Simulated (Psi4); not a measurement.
# BF3 (boron trifluoride): HSE06/aug-cc-pVDZ

What is the vertical ionisation energy of BF3 (boron trifluoride) at HSE06/aug-cc-pVDZ? 

Program for the calculation: Psi4 1.11.

2 further runs of the same task are left out: 1 that didn't finish, 1 set aside as unsound or not needed.

### 1 The molecule

BF3 has 4 atoms, charge 0, and is taken as a singlet. As SMILES, `FB(F)F`. Geometry: relaxed at PBE0-D4/def2-TZVP.

Bond lengths: F1–B2 1.311 Å, B2–F3 1.311 Å, B2–F4 1.311 Å. Angles: F1–B2–F3 120.0°, F1–B2–F4 120.0°, F3–B2–F4 120.0°.

### 2 The energy at HSE06/aug-cc-pVDZ

File input.dat:

```
memory 2.2 GB

molecule mol {
  0 1
  F
  B 1 r2
  F 2 r3 1 a3
  F 2 r4 1 a4 3 d4

  r2 = 1.311142
  r3 = 1.31115
  a3 = 120.00173
  r4 = 1.311149
  a4 = 120.00116
  d4 = 179.99649
  symmetry c1
}

set basis aug-cc-pVDZ
set puream true
set e_convergence 1e-09
set d_convergence 1e-08
set scf_type pk
set dft_radial_points 99
set dft_spherical_points 590

e, wfn = energy('hse06', return_wfn=True)
oeprop(wfn, 'DIPOLE', 'MULLIKEN_CHARGES', 'LOWDIN_CHARGES', title='HSE06')
```

On the command line:

```console
$ psi4 -n 1 input.dat output.dat
```

output.dat:

```text
[...]
  Running in c1 symmetry.
[...]
  Nuclear repulsion =  111.109151371812246
[...]
  Multiplicity = 1
[...]
  Nalpha       = 16
  Nbeta        = 16
[...]
    Number of basis functions: 92
[...]
   @RKS iter   1:  -324.20363838566311   -4.53377e-01   6.23021e-03 DIIS/ADIIS
[...]
   @RKS iter   9:  -324.30404701446452   -3.29692e-12   5.30438e-10 DIIS
[...]
    Orbital Energies [Eh]
    ---------------------
    Doubly Occupied:
       1A    -24.820844     2A    -24.820803     3A    -24.820799
       4A     -6.954775     5A     -1.303797     6A     -1.264361
       7A     -1.264352     8A     -0.625045     9A     -0.586451
      10A     -0.586446    11A     -0.543754    12A     -0.477225
      13A     -0.477223    14A     -0.467881    15A     -0.467875
      16A     -0.436271
[...]
  @RKS Final Energy:  -324.30404701446452
   => Energetics <=
    Nuclear Repulsion Energy =            111.1091513718122457
    One-Electron Energy =                -671.4402560318125097
    Two-Electron Energy =                 263.2350321959493726
    DFT Exchange-Correlation Energy =     -27.2079745504135921
    Empirical Dispersion Energy =           0.0000000000000000
    VV10 Nonlocal Energy =                  0.0000000000000000
    Total Energy =                       -324.3040470144645155
[...]
 Multipole Moments:
 ------------------------------------------------------------------------------------
     Multipole            Electronic (a.u.)      Nuclear  (a.u.)        Total (a.u.)
 ------------------------------------------------------------------------------------
 L = 1.  Multiply by 2.5417464519 to convert [e a0] to [Debye]
 Dipole X            :         -0.0000484            0.0000079           -0.0000405
 Dipole Y            :         -0.0000038            0.0000006           -0.0000031
 Dipole Z            :         -0.0000636            0.0000074           -0.0000562
 Magnitude           :                                                    0.0000694
[...]
  Mulliken Charges: (a.u.)
   Center  Symbol    Alpha    Beta     Spin     Total
       1     F     4.67003  4.67003  0.00000 -0.34006
       2     B     1.98990  1.98990  0.00000  1.02020
       3     F     4.67004  4.67004  0.00000 -0.34007
       4     F     4.67004  4.67004  0.00000 -0.34007
   Total alpha = 16.00000, Total beta = 16.00000, Total charge = -0.00000
  Lowdin Charges: (a.u.)
   Center  Symbol    Alpha    Beta     Spin     Total
       1     F     4.45321  4.45321  0.00000  0.09358
       2     B     2.64035  2.64035  0.00000 -0.28071
[...]
```

Run time: 42 s. Hardware: 1 thread of Intel Xeon at 2.50GHz (Skylake/Cascade Lake), shared host; peak memory 1 GiB.

### 3 The doublet cation: energy and forces at UHSE06/aug-cc-pVDZ

File job.dat:

```
memory 2200 MB

molecule system {
  1 2
  F      0.543870     0.210740     1.174280
  B      0.000020     0.000000     0.000010
  F     -0.265170    -1.223510    -0.389620
  F     -0.278730     1.012770    -0.784660
  units angstrom
  symmetry c1
}

set basis aug-cc-pVDZ
set reference uks
set puream true
set e_convergence 1e-09
set d_convergence 1e-08
set scf_type pk
set dft_radial_points 99
set dft_spherical_points 590
set maxiter 100

gradient("hse06")
print_variables()
```

On the command line:

```console
$ psi4 -i job.dat -o job.out -n 1
```

job.out:

```text
[...]
  Running in c1 symmetry.
[...]
  Nuclear repulsion =  111.109146270774374
[...]
  Multiplicity = 2
[...]
  Nalpha       = 16
  Nbeta        = 15
[...]
    Number of basis functions: 92
[...]
   @UKS iter   1:  -323.72346430196075    2.67966e-02   2.55480e-03 DIIS/ADIIS
[...]
   @UKS iter  11:  -323.74158778063332   -8.11724e-11   2.20572e-09 DIIS
[...]
   @S^2 Observed:                7.563172983E-01
[...]
    Orbital Energies [Eh]
    ---------------------
    Alpha Occupied:
       1A    -25.205654     2A    -25.205613     3A    -25.205601
       4A     -7.300578     5A     -1.667416     6A     -1.630160
       7A     -1.630155     8A     -0.967645     9A     -0.939284
      10A     -0.939282    11A     -0.881734    12A     -0.848651
      13A     -0.848642    14A     -0.822853    15A     -0.814183
      16A     -0.814176
    Alpha Virtual:
      17A     -0.298664    18A     -0.244203    19A     -0.131343
      20A     -0.131341    21A     -0.117000    22A     -0.091772
      23A     -0.034548    24A     -0.034548    25A     -0.011477
[...]
  @UKS Final Energy:  -323.74158778063332
   => Energetics <=
    Nuclear Repulsion Energy =            111.1091462707743744
    One-Electron Energy =                -660.1776304742976436
    Two-Electron Energy =                 252.1533066503263285
    DFT Exchange-Correlation Energy =     -26.8264102274364475
    Empirical Dispersion Energy =           0.0000000000000000
    VV10 Nonlocal Energy =                  0.0000000000000000
    Total Energy =                       -323.7415877806333242
[...]
 Multipole Moments:
 ------------------------------------------------------------------------------------
     Multipole            Electronic (a.u.)      Nuclear  (a.u.)        Total (a.u.)
 ------------------------------------------------------------------------------------
 L = 1.  Multiply by 2.5417464519 to convert [e a0] to [Debye]
 Dipole X            :          0.0000322           -0.0000102            0.0000220
 Dipole Y            :         -0.0000062            0.0000000           -0.0000062
 Dipole Z            :         -0.0000518           -0.0000034           -0.0000552
 Magnitude           :                                                    0.0000597
[...]
  -Total Gradient:
     Atom            X                  Y                   Z
    ------   -----------------  -----------------  -----------------
       1       -0.004940243455    -0.001914492820    -0.010662463999
       2        0.000002034552     0.000000168454    -0.000007111147
       3        0.002414191565     0.011113329886     0.003555522704
       4        0.002524789710    -0.009205702843     0.007116878804
[...]
```

It took 98 s on 1 thread of Intel Xeon at 2.50GHz (Skylake/Cascade Lake), shared host; peak memory 1 GiB.

### 4 Results

At HSE06/aug-cc-pVDZ:

| quantity | value |
| --- | --- |
| singlet BF3: total energy | -324.30405 Eh |
| singlet BF3: dipole moment | 0.00 D |
| singlet BF3: HOMO energy | -11.87 eV |
| singlet BF3: LUMO energy | -0.46 eV |
| singlet BF3: HOMO–LUMO gap | 11.41 eV |
| doublet cation: total energy | -323.74159 Eh |
| doublet cation: HOMO energy (highest over α and β) | -20.99 eV |
| doublet cation: LUMO energy (lowest over α and β) | -18.78 eV |
| doublet cation: ⟨S²⟩ | 0.756 |
| doublet cation: largest force on an atom | 0.613 eV/Å |
| vertical ionisation energy (to the doublet cation) | 15.305 eV |

In words: The vertical ionisation energy comes to 15.31 eV (1477 kJ/mol). The negative HOMO energy of the first species, 11.87 eV, lies 3.43 eV below that difference.
